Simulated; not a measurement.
# SmHf3As: what a guessed cell relaxes into, part 3 of 3

Where does this trial cell of SmHf3As go when cell and atoms are let free?

DFT PBE, scalar-relativistic, plane waves, PAW; 4f electrons in the core of a trivalent norm-conserving potential.

### Step 4. Final relaxation

The end of the coarse run is made exact in the group found at a tolerance of 0.06 Å and reduced to its primitive cell.

Input file input.yaml:

```yaml
crystal:
  lattice:
    - [5.1846354735, 0.0, 0.0]
    - [0.0, 5.1846354735, 0.0]
    - [0.0, 0.0, 5.1846354735]
  atoms:
    - { symbol: Sm, position: [0.0, 0.0, 0.0] }
    - { symbol: Hf, position: [0.5, 0.0, 0.0] }
    - { symbol: Hf, position: [0.0, 0.5, 0.0] }
    - { symbol: Hf, position: [0.0, 0.0, 0.5] }
    - { symbol: As, position: [0.5, 0.5, 0.5] }
basis:
  ecutwfc: 690
kpoints:
  mp_grid: { grid: [8, 8, 8] }
hamiltonian:
  xc: pbe
  pseudopotentials:
    kind: paw
    paw: { Sm: "pseudopotentials/pbe/nc/lanthanide_3plus/Sm.nc.paw" }
scf:
  occupations: { method: gaussian, width: 0.1 }
output:
  forces: true
  stress: true
  eigenvalues: true
relax:
  adjacent_minimum: "off"
  f_tol: 0.01
  max_steps: 80
  cell: { stress_tol: 0.05 }
```

On the command line:

```sh
dft run input.yaml --threads 1 --pin off --max-ram 2560MiB --backend cpu --events-out ev --progress --plain --runs-dir out
```

The log of the run:

```text
Warning: RAYON_NUM_THREADS=1 ignored (pool sized by the plan → 1); use --threads N
Sm: read from a norm-conserving record beside PAW files; such a site has no one-centre terms, and under a hybrid no exact exchange with its core (scaled_semilocal), whatever hamiltonian.pseudopotentials.frozen_core_exchange says
Engine: dft, aarch64-unknown-linux-gnu
Pseudopotentials: kind: paw
Pseudopotential: Sm, nc, valence charge 11, recommended cutoff 680.284656 eV (normal), <dir>
Pseudopotential: Hf, paw, valence charge 26, recommended cutoff 420 eV (normal), Hf.paw
Pseudopotential: As, paw, valence charge 15, recommended cutoff 420 eV (normal), As.paw
Functional definition: PBE
  parameter kappa = 0.804
  parameter beta = 0.06672455060314922
  exchange = pbe_x(kappa = kappa, mu = beta*pi^2/3)
  correlation = pbe_c(beta = beta)
Crystal: 5 atoms, lattice volume = 139.365 Å³
Basis set: ecut = 690 eV, 5743 PW (Γ), exchange–correlation on 90×90×90 points (8 copies of the dense FFT grid, shifted against one another)
Bands: 63, of which v1, the nominal top of the filled ones, is band 52 counted from 1 (51 counted from 0)
Symmetry: 48 space group operations
Space group: Pm-3m (ITA 221), of the structure as read, at distance tolerance 5.2e-5 Å
k-points: 35 of 512
Non-local potential: Sm, projectors of the file, l = 0: 2, l = 1: 2, l = 2: 2, l = 3: 1
Non-local potential: Hf, projectors of the file, l = 0: 3, l = 1: 2, l = 2: 2, l = 3: 3
Non-local potential: As, projectors of the file, l = 0: 2, l = 1: 2, l = 2: 3, l = 3: 1
PAW form: soft (Blöchl's): semilocal exchange-correlation on the pseudo side does not see the compensation charge
PAW one-centre angular grid: Hf, 590 points (default); XC on 64 Gauss nodes
PAW one-centre angular grid: As, 590 points (default); XC on 64 Gauss nodes
Initial density: superposition of atomic densities (chi_scale 0.1, normalization cell, long waves kept (reshape's long-wave potential 0.01 eV rms))
Initial wavefunctions: pseudopotential atomic-orbital guess
Functional: x = pbe(κ = 0.804, μ = 0.2195149727645171), c = pbe(β = 0.06672455060314922)
SCF iter   1: F=—  HF=-53119.250499 eV  |F-HF|=—  |Δ(HF+E_count)|=         —  Δρ=1.16e-1  dr2=8.83e1  ethr=3.10e-3  ⟨swp⟩=6.0  Hψ=6949  notcnv=0
preconditioner: auto → Kerker (q_TF=auto, 2.598 Å⁻¹)  [metal: Δε(μ)=0.008 eV  Ē_g=14.898 eV  σ=0.100 eV  W_gap=0.05  n_scr=32 (ndim 8)  ℏωp=27.8 eV  f_vac=0.000  D(μ)=5.60/eV (n_scr^D=32)]
SCF iter   2: F=—  HF=-53106.960114 eV  |F-HF|=—  |Δ(HF+E_count)|=    1.23e1  Δρ=5.80e-2  dr2=2.30e1  ethr=3.10e-3  ⟨swp⟩=3.0  Hψ=4626  notcnv=0  defer=111
SCF iter   3: F=—  HF=-53102.683549 eV  |F-HF|=—  |Δ(HF+E_count)|=    4.28e0  Δρ=1.56e-2  dr2=5.87e-1  ethr=3.10e-3  ⟨swp⟩=3.9  Hψ=4768  notcnv=0  defer=109
SCF iter   4: F=—  HF=-53102.532540 eV  |F-HF|=—  |Δ(HF+E_count)|=   1.51e-1  Δρ=8.50e-3  dr2=1.32e-1  ethr=5.64e-4  ⟨swp⟩=2.8  Hψ=4572  notcnv=0  defer=100
SCF iter   5: F=—  HF=-53102.513162 eV  |F-HF|=—  |Δ(HF+E_count)|=   1.94e-2  Δρ=3.08e-3  dr2=2.53e-2  ethr=1.27e-4  ⟨swp⟩=2.6  Hψ=4169  notcnv=0  defer=100
SCF iter   6: F=—  HF=-53102.503243 eV  |F-HF|=—  |Δ(HF+E_count)|=   9.92e-3  Δρ=1.56e-3  dr2=5.36e-3  ethr=2.44e-5  ⟨swp⟩=3.0  Hψ=4523  notcnv=0  defer=100
SCF iter   7: F=—  HF=-53102.501353 eV  |F-HF|=—  |Δ(HF+E_count)|=   1.89e-3  Δρ=8.95e-4  dr2=1.31e-3  ethr=5.15e-6  ⟨swp⟩=2.2  Hψ=3633  notcnv=0  defer=100
SCF iter   8: F=—  HF=-53102.500981 eV  |F-HF|=—  |Δ(HF+E_count)|=   3.72e-4  Δρ=3.52e-4  dr2=2.38e-4  ethr=1.26e-6  ⟨swp⟩=2.5  Hψ=3791  notcnv=0  defer=100
SCF iter   9: F=—  HF=-53102.500941 eV  |F-HF|=—  |Δ(HF+E_count)|=   4.02e-5  Δρ=7.86e-5  dr2=1.30e-5  ethr=2.29e-7  ⟨swp⟩=2.6  Hψ=4405  notcnv=0  defer=100
SCF iter  10: F=—  HF=-53102.500885 eV  |F-HF|=—  |Δ(HF+E_count)|=   5.55e-5  Δρ=2.05e-5  dr2=7.45e-7  ethr=1.25e-8  ⟨swp⟩=2.0  Hψ=3856  notcnv=0  defer=100
SCF iter  11: F=-53102.500885 eV  HF=-53102.500885 eV  |F-HF|=4.16e-8  |Δ(HF+E_count)|=   1.50e-7  Δρ=7.24e-6  dr2=8.09e-8  ethr=9.62e-11  ⟨swp⟩=13.1  Hψ=11552  notcnv=0
SCF 1 converged in 11 iterations: F = -53102.500885 eV  dr2 = 8.09e-8
relax step   1: F+E_penalty+E_count = -53102.50088542 eV  Δ(F+E_penalty+E_count) = +0.000e0 eV  max|allowed force component| = 1.477e-28 eV/Å  Δτ_max = 0.0000 Å  P = -0.492 GPa  Ω = 139.365 Å³  (11 SCF iters, dr2 threshold 1.00e-7 eV, accepted)
Crystal: 5 atoms, lattice volume = 137.800 Å³
Basis set: ecut = 690 eV, 5695 PW (Γ), exchange–correlation on 90×90×90 points (8 copies of the dense FFT grid, shifted against one another)
Initial density: handed on by an earlier stage of this run
Initial wavefunctions: those handed on with the density
iter 1 solved again at ethr=1.75e-5 eV; its pass at ethr=3.10e-3 eV (dr2=1.82e-2 eV) is discarded
SCF iter   1: F=—  HF=-53102.506397 eV  |F-HF|=—  |Δ(HF+E_count)|=         —  Δρ=1.69e-3  dr2=1.83e-2  ethr=1.75e-5  ⟨swp⟩=2.0  Hψ=8661  notcnv=0
preconditioner: auto → Kerker (q_TF=auto, 2.603 Å⁻¹)  [metal: Δε(μ)=0.014 eV  Ē_g=12.192 eV  σ=0.100 eV  W_gap=0.08  n_scr=32 (ndim 8)  ℏωp=26.1 eV  f_vac=0.000  D(μ)=6.96/eV (n_scr^D=80)]
SCF iter   2: F=—  HF=-53102.504006 eV  |F-HF|=—  |Δ(HF+E_count)|=   2.39e-3  Δρ=8.83e-4  dr2=5.42e-3  ethr=1.75e-5  ⟨swp⟩=1.4  Hψ=2222  notcnv=0
SCF iter   3: F=—  HF=-53102.503103 eV  |F-HF|=—  |Δ(HF+E_count)|=   9.03e-4  Δρ=2.61e-4  dr2=1.72e-4  ethr=5.21e-6  ⟨swp⟩=2.1  Hψ=3207  notcnv=0
SCF iter   4: F=—  HF=-53102.502955 eV  |F-HF|=—  |Δ(HF+E_count)|=   1.48e-4  Δρ=1.84e-4  dr2=4.86e-5  ethr=1.66e-7  ⟨swp⟩=3.0  Hψ=4530  notcnv=0
SCF iter   5: F=—  HF=-53102.502941 eV  |F-HF|=—  |Δ(HF+E_count)|=   1.40e-5  Δρ=8.72e-5  dr2=1.68e-5  ethr=4.67e-8  ⟨swp⟩=2.8  Hψ=3924  notcnv=0
SCF iter   6: F=—  HF=-53102.502938 eV  |F-HF|=—  |Δ(HF+E_count)|=   2.68e-6  Δρ=2.83e-5  dr2=1.79e-6  ethr=1.61e-8  ⟨swp⟩=2.8  Hψ=3552  notcnv=0
SCF iter   7: F=-53102.502938 eV  HF=-53102.502938 eV  |F-HF|=2.56e-7  |Δ(HF+E_count)|=   7.06e-8  Δρ=1.02e-5  dr2=3.32e-7  ethr=4.81e-10  ⟨swp⟩=6.9  Hψ=9947  notcnv=0
SCF 2 converged in 7 iterations: F = -53102.502938 eV  dr2 = 3.32e-7
relax step   2: F+E_penalty+E_count = -53102.50293796 eV  Δ(F+E_penalty+E_count) = -2.053e-3 eV  max|allowed force component| = 3.397e-29 eV/Å  Δτ_max = 0.0000 Å  P = +0.082 GPa  Ω = 137.800 Å³  energy of the carried Pulay correction = +2.024e-5 eV  (7 SCF iters, dr2 threshold 5.00e-7 eV, accepted)
Crystal: 5 atoms, lattice volume = 138.021 Å³
iter 1 solved again at ethr=3.78e-7 eV; its pass at ethr=3.10e-3 eV (dr2=3.93e-4 eV) is discarded
SCF iter   1: F=—  HF=-53102.503121 eV  |F-HF|=—  |Δ(HF+E_count)|=         —  Δρ=2.49e-4  dr2=3.92e-4  ethr=3.78e-7  ⟨swp⟩=2.0  Hψ=8419  notcnv=0
preconditioner: auto → Kerker (q_TF=auto, 2.603 Å⁻¹)  [metal: Δε(μ)=0.006 eV  Ē_g=12.178 eV  σ=0.100 eV  W_gap=0.03  n_scr=32 (ndim 8)  ℏωp=26.1 eV  f_vac=0.000  D(μ)=6.81/eV (n_scr^D=80)]
SCF iter   2: F=—  HF=-53102.503076 eV  |F-HF|=—  |Δ(HF+E_count)|=   4.50e-5  Δρ=1.29e-4  dr2=1.15e-4  ethr=3.77e-7  ⟨swp⟩=1.4  Hψ=2221  notcnv=0
SCF iter   3: F=—  HF=-53102.503068 eV  |F-HF|=—  |Δ(HF+E_count)|=   7.84e-6  Δρ=3.69e-5  dr2=3.45e-6  ethr=1.10e-7  ⟨swp⟩=2.1  Hψ=3172  notcnv=0
SCF iter   4: F=—  HF=-53102.502991 eV  |F-HF|=—  |Δ(HF+E_count)|=   7.73e-5  Δρ=2.59e-5  dr2=9.32e-7  ethr=3.31e-9  ⟨swp⟩=2.9  Hψ=4508  notcnv=0
SCF iter   5: F=—  HF=-53102.502990 eV  |F-HF|=—  |Δ(HF+E_count)|=   2.90e-7  Δρ=1.26e-5  dr2=3.32e-7  ethr=8.96e-10  ⟨swp⟩=2.8  Hψ=3844  notcnv=0
SCF iter   6: F=—  HF=-53102.502990 eV  |F-HF|=—  |Δ(HF+E_count)|=   5.36e-8  Δρ=4.00e-6  dr2=3.61e-8  ethr=3.19e-10  ⟨swp⟩=2.7  Hψ=3473  notcnv=0
SCF iter   7: F=-53102.502990 eV  HF=-53102.502990 eV  |F-HF|=4.92e-9  |Δ(HF+E_count)|=   1.56e-9  Δρ=1.44e-6  dr2=6.20e-9  ethr=1.61e-11  ⟨swp⟩=5.1  Hψ=8101  notcnv=0
SCF 3 converged in 7 iterations: F = -53102.502990 eV  dr2 = 6.20e-9
relax step   3: F+E_penalty+E_count = -53102.50299020 eV  Δ(F+E_penalty+E_count) = -5.224e-5 eV  max|allowed force component| = 1.951e-29 eV/Å  Δτ_max = 0.0000 Å  P = -0.002 GPa  Ω = 138.021 Å³  energy of the carried Pulay correction = +1.737e-5 eV  (7 SCF iters, dr2 threshold 1.67e-8 eV, accepted)
Initial wavefunctions: pseudopotential atomic-orbital guess (no wavefunctions were taken with the density)
iter 1 solved again at ethr=5.65e-8 eV; its pass at ethr=3.10e-3 eV (dr2=5.88e-5 eV) is discarded
SCF iter   1: F=—  HF=-53102.503027 eV  |F-HF|=—  |Δ(HF+E_count)|=         —  Δρ=2.68e-6  dr2=6.40e-9  ethr=5.65e-8  ⟨swp⟩=7.0  Hψ=15908  notcnv=0
eigensolver tolerance schedule: the retry pair's looser diagonalisation over-reported the residual by 9180.09 of it (diagonalisation noise at 0.20 of the residual, at the tolerance the schedule requests for it); recorded, not acted on — ethr = c·dr2/N_el stays at c = 1.0e-1
preconditioner: auto → Kerker (q_TF=auto, 2.603 Å⁻¹)  [metal: Δε(μ)=0.006 eV  Ē_g=12.179 eV  σ=0.100 eV  W_gap=0.03  n_scr=32 (ndim 8)  ℏωp=26.1 eV  f_vac=0.000  D(μ)=6.82/eV (n_scr^D=80)]
SCF iter   2: F=—  HF=-53102.502974 eV  |F-HF|=—  |Δ(HF+E_count)|=   5.25e-5  Δρ=1.49e-6  dr2=2.02e-9  ethr=6.15e-12  ⟨swp⟩=3.9  Hψ=6089  notcnv=0
SCF iter   3: F=—  HF=-53102.502975 eV  |F-HF|=—  |Δ(HF+E_count)|=  5.89e-10  Δρ=7.79e-7  dr2=5.84e-10  ethr=1.95e-12  ⟨swp⟩=2.0  Hψ=3175  notcnv=0
SCF iter   4: F=—  HF=-53102.502975 eV  |F-HF|=—  |Δ(HF+E_count)|=  2.18e-10  Δρ=2.02e-7  dr2=8.37e-11  ethr=1.00e-12  ⟨swp⟩=2.4  Hψ=3544  notcnv=0
SCF iter   5: F=-53102.502975 eV  HF=-53102.502975 eV  |F-HF|=7.28e-12  |Δ(HF+E_count)|=  2.18e-11  Δρ=1.03e-7  dr2=2.79e-11  ethr=1.00e-12  ⟨swp⟩=5.7  Hψ=8010  notcnv=0
SCF 4 converged in 5 iterations: F = -53102.502975 eV  dr2 = 2.79e-11
relax step   4: F+E_penalty+E_count = -53102.50297450 eV  Δ(F+E_penalty+E_count) = +1.570e-5 eV  max|allowed force component| = 3.355e-29 eV/Å  Δτ_max = 0.0000 Å  P = -0.002 GPa  Ω = 138.021 Å³  stress off target by 1.88e-3 GPa  SCF on the basis re-selected at this cell (its energy is not comparable with the rows above)  (5 SCF iters)
basis re-selected at this cell: Δ(F+E_penalty+E_count) = +1.570e-5 eV, ΔP = -0.000 GPa vs the last step (what re-selecting the basis moved, of the pressure what is left beyond the Pulay correction that the steps carried, after the strain that the cell walked since its last selection, with what the two solves' SCF thresholds leave and, on support functions, any second-order correction that the steps lacked; it is no measure of the basis error at this ecutwfc). This SCF's stress stands 1.88e-3 GPa from its target on what of the cell is left free (relax.cell.stress_tol is 5.00e-2 GPa) and its largest allowed force component is 3.36e-29 eV/Å (relax.f_tol is 1.00e-2 eV/Å): within both
SCF converged after 5 iterations
Free energy (F): -53102.502975 eV
Harris-Foulkes:  -53102.502975 eV  (|F-HF|=7.28e-12)
Internal energy: -53102.468854 eV  (E = F + TS)
E sigma→0 (E₀):  -53102.485914 eV
Entropy (-TS):   -0.034120 eV (-6.824 meV/atom)
Fermi energy:    13.284157 eV
--- Per-component energies (eV) ---
  E_band       = -703.785433
  E_kinetic    = 1645.136448
  E_local      = -21257.187250  (includes V_loc(G=0)·N_el)
  E_nonlocal   = -4371.188736
  E_hartree    = 9920.504615
  E_xc         = -1251.181676
  E_vxc        = -1065.105628  (∫ρ·V_xc dr)
  E_paw        = -22615.697536  (= ΣΔE_a)
  E_vpaw       = 4503.550181  (= ΣTr[D̂ρ^β])
  E_aug_tail   = -0.000003  (compensation charges beyond the density's cutoff)
  E_ewald      = -15172.854716
  E_smearing   = -0.034120  (= −TS)
  E_closure    = -0.000000  (closes the sum)
  Σ components = -53102.502975   (vs F -53102.502975, Δ=0.00e0)
--- Forces (eV/Å), atoms counted from 1 ---
  atom   1  Sm    -0.00000000     0.00000000    -0.00000000
  atom   2  Hf    -0.00000000     0.00000000    -0.00000000
  atom   3  Hf    -0.00000000     0.00000000    -0.00000000
  atom   4  Hf     0.00000000     0.00000000     0.00000000
  atom   5  As    -0.00000000     0.00000000     0.00000000
  max |Σ_I F_I| component: 4.26e-29 eV/Å
--- Stress (GPa, compression-positive) ---
       -0.001883      -0.000000       0.000000
       -0.000000      -0.001883      -0.000000
        0.000000      -0.000000      -0.001883
  P = ⅓ Tr σ = -0.0019 GPa (-0.019 kbar)
--- Band table (eV; the first three rows and the last of 35) ---
  k-point 0: bands = ["-49.5188", "-49.5082", "-49.5082", "-26.3139", "-22.3521", "-22.3521", "-22.3521", "-22.3520", "-22.3520", "-18.4031", "-18.4031", "-18.4031", "-18.1462", "-18.1462", "-18.1462", "-18.1328", "-18.1328", "-18.1328", "-5.8535", "-5.8535", "-5.8535", "0.4727", "0.4727", "0.4727", "0.4773", "0.4773", "0.4773", "0.5105", "0.5184", "0.5184", "0.5184", "0.5262", "0.5262", "0.5290", "0.5290", "0.5290", "0.5366", "0.5366", "0.5366", "0.5787", "0.5787", "0.5787", "3.1457", "9.6088", "10.3804", "10.3804", "10.3804", "10.9341", "10.9341", "11.8637", "11.8637", "11.8637", "12.4806", "12.4806", "13.7110", "14.8771", "14.8771", "14.8771", "16.8038", "16.8038", "16.8038", "16.8790", "17.3307"]
  k-point 1: bands = ["-49.5184", "-49.5085", "-49.5082", "-26.3214", "-22.3521", "-22.3521", "-22.3521", "-22.3520", "-22.3519", "-18.4007", "-18.4007", "-18.3712", "-18.1471", "-18.1471", "-18.1463", "-18.1342", "-18.1342", "-18.1332", "-5.9456", "-5.8563", "-5.8563", "0.4726", "0.4729", "0.4729", "0.4772", "0.4772", "0.4774", "0.5110", "0.5184", "0.5184", "0.5186", "0.5256", "0.5262", "0.5286", "0.5288", "0.5288", "0.5359", "0.5359", "0.5362", "0.5713", "0.5777", "0.5777", "3.1724", "9.5195", "10.4007", "10.4372", "10.4372", "10.9903", "11.0015", "11.8312", "11.9083", "11.9083", "12.5318", "12.9765", "13.7629", "14.7997", "14.9756", "14.9756", "16.3455", "16.3455", "16.6220", "16.7335", "16.8043"]
  k-point 2: bands = ["-49.5174", "-49.5094", "-49.5082", "-26.3395", "-22.3521", "-22.3521", "-22.3521", "-22.3520", "-22.3519", "-18.3948", "-18.3948", "-18.2931", "-18.1503", "-18.1503", "-18.1466", "-18.1369", "-18.1369", "-18.1348", "-6.1641", "-5.8629", "-5.8629", "0.4724", "0.4735", "0.4735", "0.4768", "0.4768", "0.4775", "0.5124", "0.5187", "0.5187", "0.5192", "0.5240", "0.5262", "0.5270", "0.5280", "0.5280", "0.5344", "0.5344", "0.5350", "0.5558", "0.5753", "0.5753", "3.2385", "9.2033", "10.4514", "10.5529", "10.5529", "11.1274", "11.3098", "12.0889", "12.1048", "12.1048", "12.6992", "13.8222", "13.8848", "14.6179", "15.0415", "15.0415", "15.7413", "15.7413", "15.8824", "16.2804", "16.8054"]
  k-point 34: bands = ["-49.5112", "-49.5112", "-49.5112", "-26.4643", "-22.3521", "-22.3521", "-22.3521", "-22.3519", "-22.3519", "-18.2109", "-18.2109", "-18.2109", "-18.2108", "-18.2108", "-18.1045", "-18.1045", "-18.1045", "-18.0197", "-6.5053", "-6.5053", "-6.5053", "0.4724", "0.4724", "0.4724", "0.4780", "0.4780", "0.4780", "0.5084", "0.5084", "0.5084", "0.5135", "0.5135", "0.5179", "0.5179", "0.5234", "0.5234", "0.5234", "0.5328", "0.5349", "0.5405", "0.5405", "0.5405", "3.4233", "10.7169", "10.7169", "10.7169", "11.6159", "11.6159", "11.6159", "13.6347", "13.6845", "13.6845", "13.6845", "14.7395", "15.1744", "15.1744", "15.1744", "15.5692", "15.5692", "16.0082", "16.0082", "16.0082", "16.6212"]
--- Relaxed structure (3 steps of the walk, 3 accepted, 1 SCFs on fresh bases) ---
  F+E_penalty+E_count = -53102.50297450 eV   max|allowed force component| = 3.355e-29 eV/Å   (the final SCF, on the basis selected at the relaxed cell)
  cell:  # Å, volume = 138.0207 Å³
    - [5.167907262421443, -6.419766481290786e-34, -1.6049416203226964e-34]
    - [-6.419766481290786e-34, 5.167907262421443, 3.209883240645393e-35]
    - [9.629649721936178e-35, 3.209883240645393e-35, 5.167907262421443]
  atoms:
    - { symbol: Sm, position: [-1.9006816581752891e-34, -1.9192550945649002e-35, -1.9192550945686164e-35] }
    - { symbol: Hf, position: [0.5, -1.5539775120545503e-34, -6.191145466488432e-37] }
    - { symbol: Hf, position: [1.0710681656800302e-34, 0.5, 1.1763176386057722e-35] }
    - { symbol: Hf, position: [1.0710681656793545e-34, 3.652775825147423e-35, 0.5] }
    - { symbol: As, position: [0.5, 0.5, 0.5] }
```

Wall time 2.2 min (1 thread of Arm Neoverse V2, shared host); peak memory 0.76 GiB.

The steps of the relaxation:

| step | energy from step 1 (eV/cell) | largest force component (eV/Å) | pressure (GPa) | volume (Å³) |
| --- | --- | --- | --- | --- |
| 1 | 0.0000 | 0.0000 | -0.49 | 139.37 |
| 2 | -0.0021 | 0.0000 | 0.08 | 137.80 |
| 3 | -0.0021 | 0.0000 | 0.00 | 138.02 |
| 4 | -0.0021 | 0.0000 | 0.00 | 138.02 |

Step 1 is the start. Step 4 repeats the geometry before it on a plane-wave basis chosen anew for that cell, so its energy need not be comparable with the rows above.

|  | before | after | change |
| --- | --- | --- | --- |
| a (Å) | 5.185 | 5.168 | -0.3 % |
| b (Å) | 5.185 | 5.168 | -0.3 % |
| c (Å) | 5.185 | 5.168 | -0.3 % |
| volume (Å³/atom) | 27.87 | 27.60 | -1.0 % |
| shortest distance (Å) | 2.592 | 2.584 | -0.3 % |
| space group (0.01 Å) | Pm-3m | Pm-3m | same |

Forces and stress were held to the start's 48 operations: a distortion of lower symmetry was not tested.

### Step 5. Summary of results

The summary covers parts 1 to 3. Changes of volume or cell count from the first structure of part 1.

```
                              quantity                                                                      value
symmetry at the end (tolerance 0.05 Å)                                                space group Pm-3m (No. 221)
                     conventional cell  a = 5.168 Å, b = 5.168 Å, c = 5.168 Å, α = 90.00°, β = 90.00°, γ = 90.00°
                                volume                                                              27.60 Å³/atom
              energy over the elements                                                              +1.59 eV/atom
                       gap on the mesh                                                               none (metal)
```

In words: The space group Pm-3m (No. 221) is kept, and the volume per atom grows by 50.8 % from the first guess. With a positive formation energy it can't be a ground state. No finished test with a distortion of lower symmetry is shown, so the end may be a saddle point. Spin-orbit coupling is left out for Hf, Sm. The lanthanide's 4f electrons sit in the core of its potential, so it is trivalent by construction and shows no f bands or moments.
